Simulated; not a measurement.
# Sn3Se2S: further runs on a relaxed guess, part 3 of 4

This session takes a relaxed cell of Sn3Se2S and sets out to see whether it has a gap, which orbitals make up the states near it and how charge is shared, tighten the relaxation, compute its phonons and get its elastic tensor.

DFT PBE, scalar-relativistic, plane waves, PAW. Earlier steps stand in the parts before.

**6. Phonons at the zone centre**

Contents of input.yaml:

```yaml
crystal:
  lattice:
    - [-2.1205785282, 2.1205785282, 8.9856922925]
    - [2.1205785282, -2.1205785282, 8.9856922925]
    - [2.1205785282, 2.1205785282, -8.9856922925]
  atoms:
    - { symbol: Sn, position: [0.8375429663, 0.8375429663, 0.0] }
    - { symbol: Sn, position: [0.5, 0.5, 0.0] }
    - { symbol: Sn, position: [0.1624570337, 0.1624570337, 0.0] }
    - { symbol: Se, position: [0.6667588181, 0.6667588181, 0.0] }
    - { symbol: Se, position: [0.3332411819, 0.3332411819, 0.0] }
    - { symbol: S, position: [0.0, 0.0, 0.0] }
basis:
  ecutwfc: 420
kpoints:
  mp_grid: { grid: [12, 12, 12] }
hamiltonian:
  xc: pbe
scf:
  occupations: { method: gaussian, width: 0.01 }
output:
  eigenvalues: true
phonons:
  method: dfpt
  eigenvectors: true
```

Run with:

```sh
> dft run input.yaml --threads 4 --pin off --max-ram 8192MiB --backend cpu --events-out ev --progress --plain --runs-dir out
```

Output:

```text
Warning: RAYON_NUM_THREADS=4 ignored (pool sized by the plan → 4); use --threads N
zone centre: on kpoints.mp_grid the ground state, and the responses unless they are solved on pairs of k-points, stand on 280 of the mesh's 1728 k-points, reduced under 4 symmetry operations, with k and −k counted as one. Each operation leaves every solved displacement unchanged or reverses it
Engine: dft, aarch64-unknown-linux-gnu
Pseudopotentials: kind: paw
Pseudopotential: Sn, paw, valence charge 14, recommended cutoff 420 eV (normal), Sn.paw
Pseudopotential: Se, paw, valence charge 16, recommended cutoff 420 eV (normal), Se.paw
Pseudopotential: S, paw, valence charge 6, recommended cutoff 420 eV (normal), S.paw
Functional definition: PBE
  parameter kappa = 0.804
  parameter beta = 0.06672455060314922
  exchange = pbe_x(kappa = kappa, mu = beta*pi^2/3)
  correlation = pbe_c(beta = beta)
Crystal: 6 atoms, lattice volume = 161.629 Å³
Basis set: ecut = 420 eV, 3151 PW (Γ), exchange–correlation on 128×128×128 points (8 copies of the dense FFT grid, shifted against one another)
Bands: 48, of which v1, the nominal top of the filled ones, is band 40 counted from 1 (39 counted from 0)
Symmetry: 16 space group operations
k-points: 280 of 1728 (irreducible under 4 space group operations, time reversal used)
Non-local potential: Sn, projectors of the file, l = 0: 2, l = 1: 2, l = 2: 2, l = 3: 2
Non-local potential: Se, projectors of the file, l = 0: 2, l = 1: 2, l = 2: 3, l = 3: 1
Non-local potential: S, projectors of the file, l = 0: 2, l = 1: 2, l = 2: 2
PAW form: soft (Blöchl's): semilocal exchange-correlation on the pseudo side does not see the compensation charge
PAW one-centre angular grid: Sn, 590 points (default); XC on 64 Gauss nodes
PAW one-centre angular grid: Se, 590 points (default); XC on 64 Gauss nodes
PAW one-centre angular grid: S, 110 points (default); XC on 64 Gauss nodes
Initial density: superposition of atomic densities (neutral atoms: chi_scale 0, normalization atom), corrected by the library's trained network
Initial wavefunctions: pseudopotential atomic-orbital guess
Functional: x = pbe(κ = 0.804, μ = 0.2195149727645171), c = pbe(β = 0.06672455060314922)
SCF iter   1: F=—  HF=-29915.363300 eV  |F-HF|=—  |Δ(HF+E_count)|=         —  Δρ=7.85e-4  dr2=3.11e-3  ethr=1.77e-3  ⟨swp⟩=6.8  Hψ=52313  notcnv=0
preconditioner: auto → Resta (q_TF=auto, 2.427 Å⁻¹)  ε∞=2.9  [insulator: Δε(μ)=0.147 eV  Ē_g=16.379 eV  σ=0.010 eV  W_gap=1.00  n_scr=42 (ndim 8)  ℏωp=22.6 eV  f_vac=0.009  D(μ)=0.00/eV (n_scr^D=0)  ε∞_Penn≈2.9]
SCF iter   2: F=—  HF=-29915.361090 eV  |F-HF|=—  |Δ(HF+E_count)|=   2.21e-3  Δρ=5.89e-4  dr2=8.57e-4  ethr=3.89e-6  ⟨swp⟩=2.8  Hψ=29096  notcnv=0  defer=712
SCF iter   3: F=—  HF=-29915.361037 eV  |F-HF|=—  |Δ(HF+E_count)|=   5.27e-5  Δρ=1.92e-4  dr2=1.24e-4  ethr=1.07e-6  ⟨swp⟩=2.9  Hψ=24910  notcnv=0  defer=712
SCF iter   4: F=—  HF=-29915.361038 eV  |F-HF|=—  |Δ(HF+E_count)|=   6.99e-8  Δρ=8.04e-5  dr2=8.42e-6  ethr=1.55e-7  ⟨swp⟩=2.0  Hψ=16142  notcnv=0  defer=712
SCF iter   5: F=—  HF=-29915.361038 eV  |F-HF|=—  |Δ(HF+E_count)|=   3.80e-7  Δρ=1.51e-5  dr2=5.62e-7  ethr=1.05e-8  ⟨swp⟩=2.0  Hψ=21464  notcnv=0  defer=712
SCF iter   6: F=—  HF=-29915.361103 eV  |F-HF|=—  |Δ(HF+E_count)|=   6.50e-5  Δρ=6.75e-6  dr2=8.28e-8  ethr=7.02e-10  ⟨swp⟩=2.0  Hψ=23928  notcnv=0  defer=712
SCF iter   7: F=—  HF=-29915.361103 eV  |F-HF|=—  |Δ(HF+E_count)|=   8.83e-8  Δρ=2.02e-6  dr2=5.22e-9  ethr=1.04e-10  ⟨swp⟩=2.0  Hψ=23928  notcnv=0  defer=712
SCF iter   8: F=—  HF=-29915.361103 eV  |F-HF|=—  |Δ(HF+E_count)|=   4.34e-9  Δρ=4.08e-7  dr2=3.11e-10  ethr=6.53e-12  ⟨swp⟩=2.0  Hψ=23928  notcnv=0  defer=712
SCF iter   9: F=—  HF=-29915.361103 eV  |F-HF|=—  |Δ(HF+E_count)|=  4.37e-11  Δρ=1.38e-7  dr2=2.93e-11  ethr=1.00e-12  ⟨swp⟩=2.0  Hψ=20947  notcnv=0  defer=712
SCF iter  10: F=-29915.361103 eV  HF=-29915.361103 eV  |F-HF|=7.28e-12  |Δ(HF+E_count)|=  7.28e-12  Δρ=2.20e-8  dr2=7.19e-13  ethr=1.00e-12  ⟨swp⟩=10.6  Hψ=71891  notcnv=0
SCF 1 converged in 10 iterations: F = -29915.361103 eV  dr2 = 7.19e-13
DFPT response loops at Γ: preconditioner auto → Resta (q_TF=auto, 2.427 Å⁻¹)  ε∞=20.7 (no band partly filled); β = 1.00, the filter's whole step (`scf.mixing.beta` (0.50) is not read by the response loops at its default; to damp them type it under 1.00, their step now; it binds the ground state too); Broyden in place of MSR1
the response loops of the zone centre start from zero, take more passes and end by a threshold: the memory limit or budget leaves too little room for the subspace of the ground state's own states beside the solves, or none could be made (phonons.method)
Step cancelled. What follows is not a result of the run: it is the report of the last solve that finished, which converged after 10 SCF iterations.
Free energy (F): -29915.361103 eV
Harris-Foulkes:  -29915.361103 eV  (|F-HF|=7.28e-12)
Internal energy: -29915.361103 eV  (E = F + TS)
E sigma→0 (E₀):  -29915.361103 eV
Fermi energy:    8.818467 eV
--- Per-component energies (eV) ---
  E_band       = -1078.977104
  E_kinetic    = 895.768027
  E_local      = -8182.526033  (includes V_loc(G=0)·N_el)
  E_nonlocal   = -1261.772484
  E_hartree    = 4327.938046
  E_xc         = -1455.119038
  E_vxc        = -572.879484  (∫ρ·V_xc dr)
  E_paw        = -16819.813696  (= ΣΔE_a)
  E_vpaw       = -613.441959  (= ΣTr[D̂ρ^β])
  E_aug_tail   = -0.001216  (compensation charges beyond the density's cutoff)
  E_ewald      = -7419.834709
  E_smearing   = -0.000000  (= −TS)
  E_closure    = -0.000000  (closes the sum)
  Σ components = -29915.361103   (vs F -29915.361103, Δ=0.00e0)
--- Band table (eV; the first three rows and the last of 280) ---
  k-point 0: bands = ["-39.0105", "-39.0105", "-39.0089", "-39.0089", "-39.0057", "-39.0057", "-39.0052", "-39.0052", "-39.0051", "-39.0051", "-13.1014", "-13.0898", "-13.0838", "-13.0785", "-13.0785", "-12.9927", "-12.9820", "-12.9782", "-12.9758", "-12.9720", "-12.9720", "-12.9683", "-12.9658", "-12.9658", "-12.9658", "-5.1415", "-4.3962", "-4.1110", "2.0314", "2.0561", "3.5562", "5.2408", "5.2408", "5.3438", "5.3438", "5.3772", "5.4217", "6.3618", "6.3830", "6.3830", "12.0410", "12.1340", "12.1433", "12.3312", "12.9036", "12.9036", "13.0353", "13.2842"]
  k-point 1: bands = ["-39.0105", "-39.0105", "-39.0089", "-39.0088", "-39.0057", "-39.0057", "-39.0052", "-39.0052", "-39.0052", "-39.0051", "-13.1001", "-13.0888", "-13.0847", "-13.0788", "-13.0787", "-12.9913", "-12.9815", "-12.9768", "-12.9745", "-12.9723", "-12.9722", "-12.9698", "-12.9667", "-12.9661", "-12.9659", "-5.0763", "-4.3636", "-4.0824", "1.8213", "1.8537", "3.2207", "5.0897", "5.1324", "5.1758", "5.1992", "6.0051", "6.1488", "6.2562", "6.2707", "6.8913", "11.7575", "11.7752", "11.9064", "12.2083", "12.3362", "12.6946", "12.7181", "12.8640"]
  k-point 2: bands = ["-39.0105", "-39.0105", "-39.0088", "-39.0088", "-39.0057", "-39.0057", "-39.0052", "-39.0052", "-39.0052", "-39.0051", "-13.0964", "-13.0880", "-13.0859", "-13.0795", "-13.0792", "-12.9879", "-12.9802", "-12.9738", "-12.9733", "-12.9726", "-12.9720", "-12.9709", "-12.9689", "-12.9678", "-12.9662", "-4.8895", "-4.2762", "-4.0067", "1.4509", "1.5024", "2.6468", "4.7176", "4.7692", "5.2624", "5.3927", "5.9705", "5.9829", "7.0531", "7.3628", "7.7066", "10.3206", "10.4990", "10.5382", "11.9065", "12.1434", "12.3609", "12.7555", "12.9003"]
  k-point 279: bands = ["-39.0105", "-39.0105", "-39.0089", "-39.0089", "-39.0057", "-39.0057", "-39.0052", "-39.0052", "-39.0051", "-39.0051", "-13.1014", "-13.0902", "-13.0838", "-13.0785", "-13.0785", "-12.9928", "-12.9814", "-12.9781", "-12.9758", "-12.9726", "-12.9726", "-12.9684", "-12.9657", "-12.9652", "-12.9652", "-4.9595", "-4.8032", "-3.8736", "2.5480", "2.6521", "2.6985", "3.2379", "4.9879", "4.9879", "5.9603", "5.9603", "6.0054", "6.0054", "7.4704", "7.8525", "10.2586", "10.4194", "11.7297", "12.7298", "12.7298", "12.9025", "12.9025", "13.2503"]
End of that report.
Error: SIGTERM received: cancelled by the caller after 7 completed zone-centre DFPT responses
```

It took 28 min on 4 threads of Arm Neoverse V2, shared host.

The run hit its time limit, so its numbers aren't used.

(Continued in part 4 of 4.)
